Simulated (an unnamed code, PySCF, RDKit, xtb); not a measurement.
# LiBeNO3: from the formula to a structure, part 2 of 2

Only the formula LiBeNO3 is given. Aim: find the structure of lowest free energy at 298.15 K, then its properties.

xtb, the unnamed code and PySCF; isolated molecules.

## (13) Density, orbitals and dipole (PBE0/def2-TZVPD)

input.yaml

```yaml
crystal:
  periodic: [false, false, false]
  atoms:
    - {symbol: Be, position_ang: [-0.692893, -1.575146, 0.113266]}
    - {symbol: Li, position_ang: [-0.964951, 0.920318, 1.792500]}
    - {symbol: "N", position_ang: [-0.502088, -3.324332, -1.064779]}
    - {symbol: O, position_ang: [-0.818164, -0.426549, 0.886652]}
    - {symbol: O, position_ang: [-0.463001, -2.134423, -1.501168]}
    - {symbol: O, position_ang: [-0.673929, -3.297181, 0.191251]}
basis:
  gaussian: {orbitals: def2-TZVPD}
hamiltonian: {xc: pbe0}
output: {forces: true, orbitals: {seedname: orbitals}}
```

On the command line:

```bash
$ dft run input.yaml --threads 2 --pin off --max-ram 4350MiB --events-out events.jsonl --progress --plain --runs-dir runs
```

The log of the run, cut to the lines that bear on the results:

```text
Warning: RAYON_NUM_THREADS=2 ignored (pool sized by the plan → 2); use --threads N
Functional definition: PBE0
  name "PBE0"
[...]
1053 factors; their error is unknown
[...]
mean field -8232.76842888 eV, -302.5486593904 hartree, gradient 4.0e-5 eV, S^2 0.000000; 0 other end points of the search recorded, 0 dependent functions left out
[...]
reference -8232.76847791 eV, -302.5486611924 hartree; 19, 19 occupied and 177, 177 virtual orbitals, 1053 factors
[...]
Atom 1 at    -0.964951     0.920318     1.792500 Å, force     0.001800    -0.016633    -0.011057 eV/Å
Atom 2 at    -0.502088    -3.324332    -1.064779 Å, force    -0.085052     0.779714     0.525146 eV/Å
Atom 3 at    -0.818164    -0.426549     0.886652 Å, force    -0.004073     0.037418     0.025056 eV/Å
Atom 4 at    -0.463001    -2.134423    -1.501168 Å, force    -0.038948    -0.695252     0.373028 eV/Å
Atom 5 at    -0.673929    -3.297181     0.191251 Å, force     0.104404     0.095040    -0.777185 eV/Å
Dipole moment:    -0.135660     1.244539     0.837263 e Å
```

It took 3.6 s on 2 threads of Arm Neoverse V2, shared host.

## (14) Frequencies after a tight-binding relaxation (GFN2-xTB)

start.xyz

```xyz
6
c240a
Be    -0.692893    -1.575146     0.113266
Li    -0.964951     0.920318     1.792500
N     -0.502088    -3.324332    -1.064779
O     -0.818164    -0.426549     0.886652
O     -0.463001    -2.134423    -1.501168
O     -0.673929    -3.297181     0.191251
```

On the command line:

```bash
$ xtb start.xyz --gfn 2 --ohess tight
```

The log of the run, cut to the lines that bear on the results:

```text
[...]
         ::                     SUMMARY                     ::
         :::::::::::::::::::::::::::::::::::::::::::::::::::::
         :: total energy             -16.102088499552 Eh    ::
         :: gradient norm              0.000149455443 Eh/a0 ::
         :: HOMO-LUMO gap              2.397452043739 eV    ::
         ::.................................................::
         :: SCC energy               -16.168021378669 Eh    ::
         :: -> isotropic ES            0.068760064344 Eh    ::
         :: -> anisotropic ES          0.001949643267 Eh    ::
         :: -> anisotropic XC          0.003028213793 Eh    ::
         :: -> dispersion             -0.002427938638 Eh    ::
         :: repulsion energy           0.065932879117 Eh    ::
         :: add. restraining           0.000000000000 Eh    ::
         :: total charge              -0.000000000000 e     ::
         :::::::::::::::::::::::::::::::::::::::::::::::::::::
[...]
          | TOTAL ENERGY              -16.102088499533 Eh   |
          | TOTAL ENTHALPY            -16.077608250866 Eh   |
          | TOTAL FREE ENERGY         -16.115254089878 Eh   |
          | GRADIENT NORM               0.000148906007 Eh/α |
[...]
```

## (15) Electronic excitations (TD-PBE0/def2-SVPD)

An in-house driver calls PySCF's response routines at TD-PBE0/def2-SVPD; it has no typed input.

The log of the run:

```text
coarse grid: 6456 points
cycle   1  E = -301.7775933610  dE =  9.058e-01  |g| = 1.361e+00  |ddm| = 3.594e+00
cycle   2  E = -297.7216208065  dE =  4.056e+00  |g| = 3.621e+00  |ddm| = 3.404e+00
cycle   3  E = -302.0356767283  dE = -4.314e+00  |g| = 7.147e-01  |ddm| = 3.077e+00
cycle   4  E = -302.1356695084  dE = -9.999e-02  |g| = 3.221e-01  |ddm| = 8.027e-01
cycle   5  E = -302.1503581376  dE = -1.469e-02  |g| = 1.492e-01  |ddm| = 3.403e-01
cycle   6  E = -302.1546578806  dE = -4.300e-03  |g| = 3.535e-02  |ddm| = 1.518e-01
cycle   7  E = -302.1549140687  dE = -2.562e-04  |g| = 4.923e-03  |ddm| = 3.660e-02
cycle   8  E = -302.1549190996  dE = -5.031e-06  |g| = 1.163e-03  |ddm| = 5.384e-03
final grid: 66496 points
cycle   9  E = -302.2100320088  dE = -8.099e-05  |g| = 1.823e-02  |ddm| = 8.012e-02
cycle  10  E = -302.2098616997  dE =  1.703e-04  |g| = 3.522e-02  |ddm| = 3.358e-02
cycle  11  E = -302.2100941285  dE = -2.324e-04  |g| = 1.625e-03  |ddm| = 2.381e-02
cycle  12  E = -302.2100946545  dE = -5.261e-07  |g| = 5.343e-04  |ddm| = 1.890e-03
cycle  13  E = -302.2100946912  dE = -3.670e-08  |g| = 3.181e-04  |ddm| = 5.851e-04
cycle  14  E = -302.2100947109  dE = -1.969e-08  |g| = 4.804e-05  |ddm| = 2.764e-04
cycle  15  E = -302.2100947112  dE = -3.097e-10  |g| = 2.849e-05  |ddm| = 5.745e-05
converged SCF energy = -302.2100947112

Static polarisability (au): isotropic 39.687, principal 30.391 39.831 48.838

Singlet excitations
state   eV       nm        f      main configurations
  1   3.7754    328.4   0.00000   H->L 0.95
  2   4.2292    293.2   0.00193   H-2->L 0.97
  3   4.2666    290.6   0.04565   H-1->L 0.99
  4   4.7913    258.8   0.02317   H->L+1 0.99
  5   4.8793    254.1   0.00000   H-4->L 0.95
  6   4.9886    248.5   0.02661   H-1->L+1 0.99
  7   5.9719    207.6   0.00054   H-3->L 0.97
  8   6.3975    193.8   0.00000   H->L+2 0.97

Triplet excitations (Tamm-Dancoff, eV): 2.9213 3.6441 3.8988
```

The roots found:

| excited state | energy (eV) | strength |
| --- | --- | --- |
| 1 | 3.775 | 0.0000 |
| 2 | 4.229 | 0.0019 |
| 3 | 4.267 | 0.0457 |
| 4 | 4.791 | 0.0232 |
| 5 | 4.879 | 0.0000 |
| 6 | 4.989 | 0.0266 |
| 7 | 5.972 | 0.0005 |
| 8 | 6.397 | 0.0000 |

## (16) NMR shieldings (GIAO PBE0/pcSseg-1)

An in-house driver calls PySCF's response routines at GIAO PBE0/pcSseg-1; it has no typed input.

The log of the run:

```text
coarse grid: 6456 points
cycle   1  E = -301.9475879992  dE =  9.418e-01  |g| = 1.420e+00  |ddm| = 2.372e+00
cycle   2  E = -297.9525424286  dE =  3.995e+00  |g| = 3.678e+00  |ddm| = 2.800e+00
cycle   3  E = -302.2098843560  dE = -4.257e+00  |g| = 7.474e-01  |ddm| = 2.633e+00
cycle   4  E = -302.3143176484  dE = -1.044e-01  |g| = 3.267e-01  |ddm| = 5.441e-01
cycle   5  E = -302.3281375775  dE = -1.382e-02  |g| = 1.583e-01  |ddm| = 2.195e-01
cycle   6  E = -302.3325965076  dE = -4.459e-03  |g| = 3.973e-02  |ddm| = 9.885e-02
cycle   7  E = -302.3329077231  dE = -3.112e-04  |g| = 4.713e-03  |ddm| = 2.042e-02
cycle   8  E = -302.3329122296  dE = -4.506e-06  |g| = 1.055e-03  |ddm| = 3.083e-03
final grid: 66496 points
cycle   9  E = -302.3885795636  dE = -9.599e-05  |g| = 1.901e-02  |ddm| = 2.623e-02
cycle  10  E = -302.3884114201  dE =  1.681e-04  |g| = 3.630e-02  |ddm| = 2.489e-02
cycle  11  E = -302.3886415661  dE = -2.301e-04  |g| = 1.951e-03  |ddm| = 1.701e-02
cycle  12  E = -302.3886422379  dE = -6.718e-07  |g| = 6.829e-04  |ddm| = 1.448e-03
cycle  13  E = -302.3886422920  dE = -5.403e-08  |g| = 4.096e-04  |ddm| = 5.070e-04
cycle  14  E = -302.3886423216  dE = -2.963e-08  |g| = 1.113e-04  |ddm| = 2.511e-04
cycle  15  E = -302.3886423235  dE = -1.849e-09  |g| = 4.947e-05  |ddm| = 7.997e-05
cycle  16  E = -302.3886423239  dE = -4.479e-10  |g| = 3.315e-06  |ddm| = 2.774e-05
converged SCF energy = -302.3886423239

GIAO shielding tensors (ppm)
atom      isotropic    diamagn.    paramagn.     s11        s22        s33       span
  0 Be     103.758     144.276     -40.518     81.787     82.488    147.000     65.213
  1 Li      88.881      99.287     -10.406     79.628     80.867    106.149     26.520
  2 N     -446.180     298.345    -744.525  -1051.859   -340.449     53.768   1105.627
  3 O      189.848     394.040    -204.192     78.560    175.370    315.613    237.053
  4 O     -328.312     397.853    -726.165   -678.273   -405.506     98.843    777.116
  5 O     -328.282     406.669    -734.952   -678.248   -405.434     98.835    777.083
```

Isotropic shieldings (absolute, not shifts):

| atoms | shielding (ppm) |
| --- | --- |
| Be1 | 103.8 |
| Li2 | 88.9 |
| N3 | -446.2 |
| O4 | 189.8 |
| O5 | -328.3 |
| O6 | -328.3 |

## (17) The cation at the same geometry (PBE0/def2-TZVPD)

input.yaml

```yaml
crystal:
  periodic: [false, false, false]
  atoms:
    - symbol: Be
      position_ang: [-0.692893, -1.575146, 0.113266]
    - symbol: Li
      position_ang: [-0.964951, 0.920318, 1.792500]
    - symbol: "N"
      position_ang: [-0.502088, -3.324332, -1.064779]
    - symbol: O
      position_ang: [-0.818164, -0.426549, 0.886652]
    - symbol: O
      position_ang: [-0.463001, -2.134423, -1.501168]
    - symbol: O
      position_ang: [-0.673929, -3.297181, 0.191251]
basis:
  gaussian:
    orbitals: def2-TZVPD
total_charge: 1
magnetization:
  spin_polarized: true
  initial_magnetization: 1
hamiltonian:
  xc: pbe0
```

On the command line:

```bash
$ dft run input.yaml --threads 2 --pin off --max-ram 4350MiB --events-out events.jsonl --progress --plain --runs-dir runs
```

The log of the run, cut to the lines that bear on the results:

```text
Warning: RAYON_NUM_THREADS=2 ignored (pool sized by the plan → 2); use --threads N
[... 2 set-up lines as earlier in the session ...]
[...]
1053 factors; their error is unknown
[...]
mean field -8223.42496600 eV, -302.2052934628 hartree, gradient 1.3e-5 eV, S^2 0.755035; 4 other end points of the search recorded, 0 dependent functions left out
reference -8223.42501192 eV, -302.2052951505 hartree; 19, 18 occupied and 177, 178 virtual orbitals, 1053 factors
Total energy: -8223.42501192 eV, -302.2052951505 hartree
```

Wall time 14 s (2 threads of Arm Neoverse V2, shared host); peak memory 0.68 GiB.

Difference from the parent: 9.34 eV.

## (18) The anion at the same geometry (PBE0/def2-TZVPD)

input.yaml

```yaml
basis:
  gaussian:
    orbitals: def2-TZVPD
crystal:
  periodic: [false, false, false]
  atoms:
    - {symbol: Be, position_ang: [-0.692893, -1.575146, 0.113266]}
    - {symbol: Li, position_ang: [-0.964951, 0.920318, 1.792500]}
    - {symbol: "N", position_ang: [-0.502088, -3.324332, -1.064779]}
    - {symbol: O, position_ang: [-0.818164, -0.426549, 0.886652]}
    - {symbol: O, position_ang: [-0.463001, -2.134423, -1.501168]}
    - {symbol: O, position_ang: [-0.673929, -3.297181, 0.191251]}
total_charge: -1
magnetization:
  spin_polarized: true
  initial_magnetization: 1
hamiltonian:
  xc: pbe0
scf:
  lower_state_search: "off"
```

On the command line:

```bash
$ dft run input.yaml --threads 2 --pin off --max-ram 4350MiB --events-out events.jsonl --progress --plain --runs-dir runs
```

The log of the run, cut to the lines that bear on the results:

```text
Warning: RAYON_NUM_THREADS=2 ignored (pool sized by the plan → 2); use --threads N
[... 2 set-up lines as earlier in the session ...]
[...]
1053 factors; their error is unknown
[...]
mean field -8233.30798853 eV, -302.5684878419 hartree, gradient 2.4e-6 eV, S^2 0.752134; 0 other end points of the search recorded, 0 dependent functions left out
reference -8233.30805090 eV, -302.5684901339 hartree; 20, 19 occupied and 176, 177 virtual orbitals, 1053 factors
Total energy: -8233.30805090 eV, -302.5684901339 hartree
Checks for a lower state left out: stability, starts, cluster_reference, orbital_swaps, neighbouring_geometries, increment
```

It took 5.7 s on 2 threads of Arm Neoverse V2, shared host.

Parent less the species with the added electron: 0.54 eV.

## (19) The triplet at the same geometry (PBE0/def2-TZVPD)

input.yaml

```yaml
basis:
  gaussian: {orbitals: def2-TZVPD}
crystal:
  periodic: [false, false, false]
  atoms:
    - {symbol: Be, position_ang: [-0.692893, -1.575146, 0.113266]}
    - {symbol: Li, position_ang: [-0.964951, 0.920318, 1.792500]}
    - {symbol: N, position_ang: [-0.502088, -3.324332, -1.064779]}
    - {symbol: O, position_ang: [-0.818164, -0.426549, 0.886652]}
    - {symbol: O, position_ang: [-0.463001, -2.134423, -1.501168]}
    - {symbol: O, position_ang: [-0.673929, -3.297181, 0.191251]}
magnetization: {spin_polarized: true, initial_magnetization: 2}
hamiltonian: {xc: pbe0}
```

On the command line:

```bash
$ dft run input.yaml --threads 2 --pin off --max-ram 4350MiB --events-out events.jsonl --progress --plain --runs-dir runs
```

The log of the run, cut to the lines that bear on the results:

```text
Warning: RAYON_NUM_THREADS=2 ignored (pool sized by the plan → 2); use --threads N
[... 2 set-up lines as earlier in the session ...]
[...]
1053 factors; their error is unknown
[...]
mean field -8229.76089159 eV, -302.4381344335 hartree, gradient 2.2e-5 eV, S^2 2.007929; 6 other end points of the search recorded, 0 dependent functions left out
reference -8229.76093892 eV, -302.4381361729 hartree; 20, 18 occupied and 176, 178 virtual orbitals, 1053 factors
Total energy: -8229.76093892 eV, -302.4381361729 hartree
```

It took 8.7 s on 2 threads of Arm Neoverse V2, shared host.

It lies 3.01 eV above the singlet.

## (20) Stability of the closed-shell solution (PBE0/def2-SVP)

run.py

```python
from pyscf import gto, dft

system = gto.M(
    atom=[
    ('Be', (-0.692893, -1.575146, 0.113266)),
    ('Li', (-0.964951, 0.920318, 1.792500)),
    ('N', (-0.502088, -3.324332, -1.064779)),
    ('O', (-0.818164, -0.426549, 0.886652)),
    ('O', (-0.463001, -2.134423, -1.501168)),
    ('O', (-0.673929, -3.297181, 0.191251)),
],
    basis='def2-svp',
    verbose=3,
    charge=0,
    spin=0,
    max_memory=3100,
)

ks = dft.RKS(system, xc='pbe0')
ks = ks.density_fit(auxbasis='def2-universal-jkfit')
ks.grids.level = 3
ks.max_cycle = 100
ks.kernel()
if not ks.converged:
    ks = ks.newton().run(ks.mo_coeff, ks.mo_occ)

e_final = ks.e_tot
print(f'total energy: {e_final:.8f} hartree')
mo_i, mo_e, stable_i, stable_e = ks.stability(internal=True, external=True, return_status=True)
print('stable: internal', stable_i, 'external', stable_e)
```

On the command line:

```bash
$ OMP_NUM_THREADS=2 python run.py
```

The log of the run:

```text
converged SCF energy = -302.183797454799
total energy: -302.18379745 hartree
<class 'pyscf.df.df_jk.DFRKS'> wavefunction is stable in the internal stability analysis
<class 'pyscf.df.df_jk.DFRKS'> wavefunction is stable in the real -> complex stability analysis
<class 'pyscf.df.df_jk.DFRKS'> wavefunction is stable in the RHF/RKS -> UHF/UKS stability analysis
stable: internal True external True
```

## (21) Results

The summary covers parts 1 to 2.

```
                                                        quantity                                                                               value
                                          lowest structure found                                              [Li][O][Be]1[O][N][O]1 ‡, singlet, C2v
                                                   next finalist                         [Li]1[O][Be][O][N][O]1 ‡, singlet, 6.8 kcal/mol higher in G
                       share at equilibrium, among the finalists                                                                             100.0 %
                                                          funnel  30 starts, 10 minima at GFN2-xTB, 9 screening runs, 2 rescued, 3 relaxed, 3 ranked
harmonic wavenumbers, lowest and highest (B3LYP-D3(BJ)/6-311G**)                                                                    76 and 1442 cm⁻¹
                             rotational constants, same geometry                                                       0.4946, 0.08183, 0.07021 cm⁻¹
                                 dipole moment (PBE0/def2-TZVPD)                                                                              7.23 D
                                   HOMO energy (PBE0/def2-TZVPD)                                                                            -6.99 eV
                                   LUMO energy (PBE0/def2-TZVPD)                                                                            -1.91 eV
                                 HOMO–LUMO gap (PBE0/def2-TZVPD)                                                                             5.09 eV
                           lowest excitation (TD-PBE0/def2-SVPD)                                                                 3.78 eV (f = 0.000)
                    strongest of the states computed, same level                                                                 4.27 eV (f = 0.046)
             lowest triplet excitation, same level, Tamm-Dancoff                                                                             2.92 eV
                                      vertical ionisation energy                                                                             9.34 eV
                                      vertical electron affinity                                                                             0.54 eV
                                   vertical triplet less singlet                                                                            +3.01 eV
```

What this shows: The lowest structure found is `[Li][O][Be]1[O][N][O]1` ‡. Among the finalists first place is clear (6.8 kcal/mol); structures outside the list aren't covered. r2SCAN-D4/def2-SVP, B3LYP-D3(BJ)/6-311G**, HF/def2-TZVPP and MP2/def2-TZVPP already put its bonding pattern lowest among the structures in one piece. A large T1 diagnostic among the finalists warns that one reference determinant may not suffice. It concerns: the winner; the finalist [Li]1[O][Be][O][N][O]1 ‡ (singlet); the finalist [O][N]1[Be][O][Li][O]1 ‡ (singlet). The search is not exhaustive (a finite list of starts, one conformer a finalist), so a lower isomer can't be ruled out. Patterns outside the rules of the enumeration were met only by chance. Bonds to the alkali or alkaline-earth atom are largely ionic, and its place along soft bends is ill-defined.

‡ marks the bonded skeleton alone, with all bonds drawn single: no Lewis structure was assigned that passes a check against the bond lengths.
